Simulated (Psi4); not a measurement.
# C2HClFIn (SMILES C#[C][In]([F])[Cl]) at wB97X/def2-SVP (core potential), part 2 of 2

Psi4 1.11. Earlier steps stand in the parts before.

### 3 The distorted shape, same level

job.inp reads:

```
memory 2200 mb

molecule {
  0 1
  C      1.119318    -0.045235     2.269623
  C      0.469918    -0.265435     1.277523
  In    -0.624782    -0.621235    -0.415877
  F     -1.742582    -2.192135    -0.554877
  Cl    -0.759200     1.049500    -2.880900
  H      1.692518     0.146865     3.148723
  units angstrom
  symmetry c1
}

set basis def2-SVP
set puream true
set e_convergence 1e-09
set d_convergence 1e-08
set scf_type pk
set dft_radial_points 99
set dft_spherical_points 590

energy_value, wavefunction = energy('wb97x', return_wfn=True)
oeprop(wavefunction, 'MAYER_INDICES', 'WIBERG_LOWDIN_INDICES', 'MULLIKEN_CHARGES', title='WB97X')
```

Launch:

```console
psi4 job.inp job.out -n 1
```

job.out:

```text
Psi4 1.11 release

   => Loading Basis Set <=

    Name: DEF2-SVP
    Role: ORBITAL
    Keyword: BASIS

    !!!  WARNING: ECP capability is in beta. Please check occupations closely.  !!!

         ---------------------------------------------------------
                                   SCF
                              RKS Reference
                        1 Threads,   2098 MiB Core
         ---------------------------------------------------------

  ==> Geometry <==

    Molecular point group: c1
    Full point group: C1

    Geometry (in Angstrom), charge = 0, multiplicity = 1:

       Center              X                  Y                   Z               Mass
    ------------   -----------------  -----------------  -----------------  -----------------
         C            1.690127280780     0.366927261849     2.854164568517    12.000000000000
         C            1.040727280780     0.146727261849     1.862064568517    12.000000000000
         IN          -0.053972719220    -0.209072738151     0.168664568517   114.903878776000
         F           -1.171772719220    -1.779972738151     0.029664568517    18.998403162730
         CL          -0.188390719220     1.461662261849    -2.296358431483    34.968852682000
         H            2.263327280780     0.559027261849     3.733264568517     1.007825032230

  Running in c1 symmetry.

  Rotational constants: A =      0.10711  B =      0.04153  C =      0.02993 [cm^-1]
  Rotational constants: A =   3211.01230  B =   1245.02548  C =    897.16298 [MHz]
  Nuclear repulsion =  248.938446878480789

  Charge       = 0
  Multiplicity = 1
  Electrons    = 60
  Nalpha       = 30
  Nbeta        = 30

  ==> Algorithm <==

  SCF Algorithm Type is PK.
  DIIS enabled.
  MOM disabled.
  Fractional occupation disabled.
  Guess Type is SAD.
  Energy threshold   = 1.00e-09
  Density threshold  = 1.00e-08
  Integral threshold = 1.00e-12

  ==> Primary Basis <==

  Basis Set: DEF2-SVP
    Blend: DEF2-SVP
    Number of shells: 39
    Number of basis functions: 91
    Number of Cartesian functions: 97
    Spherical Harmonics?: true
    Max angular momentum: 2

  Core potential: DEF2-SVP
    Number of shells: 4
    Number of ECP primitives: 18
    Number of ECP core electrons: 28
    Max angular momentum: 3

  ==> DFT Potential <==

   => LibXC <=

    Version 7.1.2

   => Composite Functional: WB97X <=

    wB97X Hyb-GGA Exchange-Correlation Functional

    Deriv               =              1
    GGA                 =           TRUE
    Meta                =          FALSE

    Exchange Hybrid     =           TRUE
    MP2 Hybrid          =          FALSE

   => Exchange-Correlation Functionals <=

    1.0000   wB97X range-separated functional

   => Exact (HF) Exchange <=

    0.8423            HF,LR [omega = 0.3000]
    0.1577               HF

   => LibXC Density Thresholds  <==

    XC_HYB_GGA_XC_WB97X:  1.00E-14

   => Molecular Quadrature <=

    Radial Scheme          =       TREUTLER
    Pruning Scheme         =           NONE
    Nuclear Scheme         =       TREUTLER

    Blocking Scheme        =         OCTREE
    BS radius alpha        =              1
    Pruning alpha          =              1
    Radial Points          =             99
    Spherical Points       =            590
    Total Points           =         335407
    Total Blocks           =           2553
    Max Points             =            256
    Max Functions          =             84
    Weights Tolerance      =       1.00E-15

  ==> Integral Setup <==

  Using in-core PK algorithm.
   Calculation information:
      Number of atoms:                   6
      Number of AO shells:              39
      Number of primitives:             82
      Number of atomic orbitals:        97
      Number of basis functions:        91

      Integral cutoff                 1.00e-12
      Number of threads:                 1

  Performing in-core PK
  Using 26290173 doubles for integral storage.
  We computed 214848 shell quartets total.
  Whereas there are 304590 unique shell quartets.

  Computing range-separated integrals for PK
  We computed 214848 wK shell quartets total.
  Whereas there are 304590 wK unique shell quartets.

  ==> DiskJK: Disk-Based J/K Matrices <==

    J tasked:                  Yes
    K tasked:                  Yes
    wK tasked:                 Yes
    Omega:               3.000E-01
    Memory [MiB]:             1009
    Schwarz Cutoff:          1E-12

  Cached 100.0% of DFT collocation blocks in 0.550 [GiB].

  Minimum eigenvalue in the overlap matrix is 8.0397880384E-04.
  Reciprocal condition number of the overlap matrix is 1.8788163889E-04.
    Using symmetric orthogonalization.

  ==> Pre-Iterations <==

  SCF Guess: Superposition of Atomic Densities via on-the-fly atomic UHF (no occupation information).

   -------------------------
    Irrep   Nso     Nmo
   -------------------------
     A         91      91
   -------------------------
    Total      91      91
   -------------------------

  ==> Iterations <==

                        Total Energy        Delta E     RMS |[F,P]|

   @RKS iter SAD:  -824.46058722879354   -8.24461e+02   0.00000e+00
   @RKS iter   1:  -826.38071087387493   -1.92012e+00   7.59760e-03 DIIS/ADIIS
   @RKS iter   2:  -826.41376046577432   -3.30496e-02   8.55940e-03 DIIS/ADIIS
   @RKS iter   3:  -826.63300699434467   -2.19247e-01   1.25651e-03 DIIS/ADIIS
   @RKS iter   4:  -826.63843646454995   -5.42947e-03   3.19531e-04 DIIS/ADIIS
   @RKS iter   5:  -826.63884662868759   -4.10164e-04   1.23072e-04 DIIS/ADIIS
   @RKS iter   6:  -826.63892296277538   -7.63341e-05   6.13296e-05 DIIS
   @RKS iter   7:  -826.63894388124606   -2.09185e-05   1.44168e-05 DIIS
   @RKS iter   8:  -826.63894585074377   -1.96950e-06   4.95454e-06 DIIS
   @RKS iter   9:  -826.63894622225416   -3.71510e-07   1.66711e-06 DIIS
   @RKS iter  10:  -826.63894627159789   -4.93437e-08   3.76118e-07 DIIS
   @RKS iter  11:  -826.63894627521427   -3.61638e-09   8.46479e-08 DIIS
   @RKS iter  12:  -826.63894627537150   -1.57229e-10   2.93112e-08 DIIS
   @RKS iter  13:  -826.63894627539150   -2.00089e-11   1.38948e-08 DIIS
   @RKS iter  14:  -826.63894627539514   -3.63798e-12   4.74728e-09 DIIS
  Energy and wave function converged.

  ==> Post-Iterations <==

   Electrons on quadrature grid:
      Ntotal   =   59.9999997274 ; deviation = -2.726e-07

    Orbital Energies [Eh]
    ---------------------

    Doubly Occupied:

       1A   -101.421913     2A    -24.715598     3A    -10.326462
       4A    -10.316165     5A     -9.489972     6A     -7.257564
       7A     -7.249137     8A     -7.248953     9A     -4.864332
      10A     -3.280850    11A     -3.271005    12A     -3.269115
      13A     -1.236030    14A     -0.973003    15A     -0.962909
      16A     -0.962671    17A     -0.960398    18A     -0.951762
      19A     -0.902977    20A     -0.858336    21A     -0.692905
      22A     -0.602559    23A     -0.521879    24A     -0.502020
      25A     -0.497860    26A     -0.439145    27A     -0.438902
      28A     -0.396930    29A     -0.372881    30A     -0.371929

    Virtual:

      31A     -0.063921    32A     -0.023394    33A      0.040881
      34A      0.113198    35A      0.126521    36A      0.147328
      37A      0.165736    38A      0.208785    39A      0.231146
      40A      0.258656    41A      0.304685    42A      0.354952
      43A      0.400435    44A      0.440138    45A      0.449231
      46A      0.528319    47A      0.572250    48A      0.587992
      49A      0.604530    50A      0.657712    51A      0.711882
      52A      0.720373    53A      0.742496    54A      0.752985
      55A      0.942785    56A      0.946554    57A      0.947958
      58A      0.948013    59A      0.961276    60A      1.012569
      61A      1.059479    62A      1.072505    63A      1.087658
      64A      1.210023    65A      1.268036    66A      1.355287
      67A      1.362135    68A      1.374740    69A      1.404558
      70A      1.459110    71A      1.600052    72A      1.602566
      73A      1.796299    74A      1.881947    75A      1.895343
      76A      2.001902    77A      2.008677    78A      2.141346
      79A      2.683287    80A      2.759345    81A      2.767071
      82A      3.211683    83A      3.213489    84A      3.217519
      85A      3.235610    86A      3.275131    87A      3.667430
      88A     16.099881    89A     16.418239    90A     17.506257
      91A     61.805207

    Final Occupation by Irrep:
              A
    DOCC [    30 ]
    NA   [    30 ]
    NB   [    30 ]

  @RKS Final Energy:  -826.63894627539514

   => Energetics <=

    Nuclear Repulsion Energy =            248.9384468784807893
    One-Electron Energy =               -1708.1553703121521721
    Two-Electron Energy =                 681.0125883869756080
    DFT Exchange-Correlation Energy =     -48.4346112286994384
    Empirical Dispersion Energy =           0.0000000000000000
    VV10 Nonlocal Energy =                  0.0000000000000000
    Total Energy =                       -826.6389462753951420

Computation Completed

Properties will be evaluated at   0.000000,   0.000000,   0.000000 [a0]

Properties computed using the SCF density matrix

 Multipole Moments:

 ------------------------------------------------------------------------------------
     Multipole            Electronic (a.u.)      Nuclear  (a.u.)        Total (a.u.)
 ------------------------------------------------------------------------------------

 L = 1.  Multiply by 2.5417464519 to convert [e a0] to [Debye]
 Dipole X            :         -6.2550429            7.1175228            0.8624799
 Dipole Y            :        -15.4163286           15.2669664           -0.1493622
 Dipole Z            :          7.9438411           -6.0443209            1.8995202
 Magnitude           :                                                    2.0914965

 ------------------------------------------------------------------------------------

	total time  =         10 seconds =       0.17 minutes

Properties will be evaluated at   0.000000,   0.000000,   0.000000 [a0]

Properties computed using the WB97X density matrix

  Mulliken Charges: (a.u.)
   Center  Symbol    Alpha    Beta     Spin     Total
       1     C     3.11966  3.11966  0.00000 -0.23932
       2     C     2.92441  2.92441  0.00000  0.15118
       3    IN    10.09330 10.09330  0.00000  0.81339
       4     F     4.70411  4.70411  0.00000 -0.40821
       5    CL     8.69005  8.69005  0.00000 -0.38010
       6     H     0.46847  0.46847  0.00000  0.06305

   Total alpha = 30.00000, Total beta = 30.00000, Total charge = -0.00000

  Mayer Bond Indices:

  Irrep: 1 Size: 6 x 6

                 1                   2                   3                   4                   5

    1     0.00000000000000     2.48327506197719     0.08708271257733     0.00484702636987     0.00485468425355
    2     2.48327506197719     0.00000000000000     1.01726797159826     0.01779291567231     0.03958389514013
    3     0.08708271257733     1.01726797159826     0.00000000000000     0.95929873189206     0.86710442782784
    4     0.00484702636987     0.01779291567231     0.95929873189206     0.00000000000000     0.03365357642649
    5     0.00485468425355     0.03958389514013     0.86710442782784     0.03365357642649     0.00000000000000
    6     1.06679379148033    -0.07453051095821     0.00189109126469     0.00031568707602     0.00037045136255

                 6

    1     1.06679379148033
    2    -0.07453051095821
    3     0.00189109126469
    4     0.00031568707602
    5     0.00037045136255
    6     0.00000000000000

  Atomic Valences:

 #  #
 Irrep: 1
      1:    3.646853276658266
      2:    3.483389333429684
      3:    2.932644935160184
      4:    1.015907937436751
      5:    0.945567035010562
      6:    0.994840510225368

  Wiberg Bond Indices using Orthogonal Lowdin Orbitals:

  Irrep: 1 Size: 6 x 6

                 1                   2                   3                   4                   5

    1     0.00000000000000     2.96692504257263     0.19327943798281     0.00824015358831     0.01097561734728
    2     2.96692504257263     0.00000000000000     1.03340707453445     0.02363918939724     0.03326066333791
    3     0.19327943798281     1.03340707453445     0.00000000000000     1.20482622788837     0.99464552407114
    4     0.00824015358831     0.02363918939724     1.20482622788837     0.00000000000000     0.03736847752508
    5     0.01097561734728     0.03326066333791     0.99464552407114     0.03736847752508     0.00000000000000
    6     0.96693092019387     0.09160700039243     0.01435901633937     0.00039777207766     0.00060513763071

                 6

    1     0.96693092019387
    2     0.09160700039243
    3     0.01435901633937
    4     0.00039777207766
    5     0.00060513763071
    6     0.00000000000000

  Atomic Valences:

 #  #
 Irrep: 1
      1:    4.146351171684897
      2:    4.148838970234653
      3:    3.440517280816135
      4:    1.274471820476665
      5:    1.076855419912124
      6:    1.073899846634037

    Psi4 run time: 0:00:09.37
```

Run time: 10 s. Hardware: 1 thread of Intel Xeon 6975P-C (Granite Rapids), shared host; peak memory 0.99 GiB.

### 4 Outcome

This closing draws on all 2 parts.

Level: wB97X/def2-SVP (core potential).

| quantity | value |
| --- | --- |
| first shape: total energy | -826.69731 Eh |
| first shape: dipole moment | 3.22 D |
| first shape: HOMO energy | -11.34 eV |
| first shape: LUMO energy | 0.03 eV |
| first shape: HOMO–LUMO gap | 11.36 eV |
| distorted shape: total energy | -826.63895 Eh |
| distorted shape: dipole moment | 5.32 D |
| distorted shape: HOMO energy | -10.12 eV |
| distorted shape: LUMO energy | -1.74 eV |
| distorted shape: HOMO–LUMO gap | 8.38 eV |
| energy change with the In3–Cl5 bond stretched from 2.293 to 2.981 Å | 1.588 eV |

With the In3–Cl5 bond stretched from 2.293 to 2.981 Å the energy rises by 1.59 eV (37 kcal/mol). The first shape isn't relaxed at this level, so the change isn't measured from a minimum.
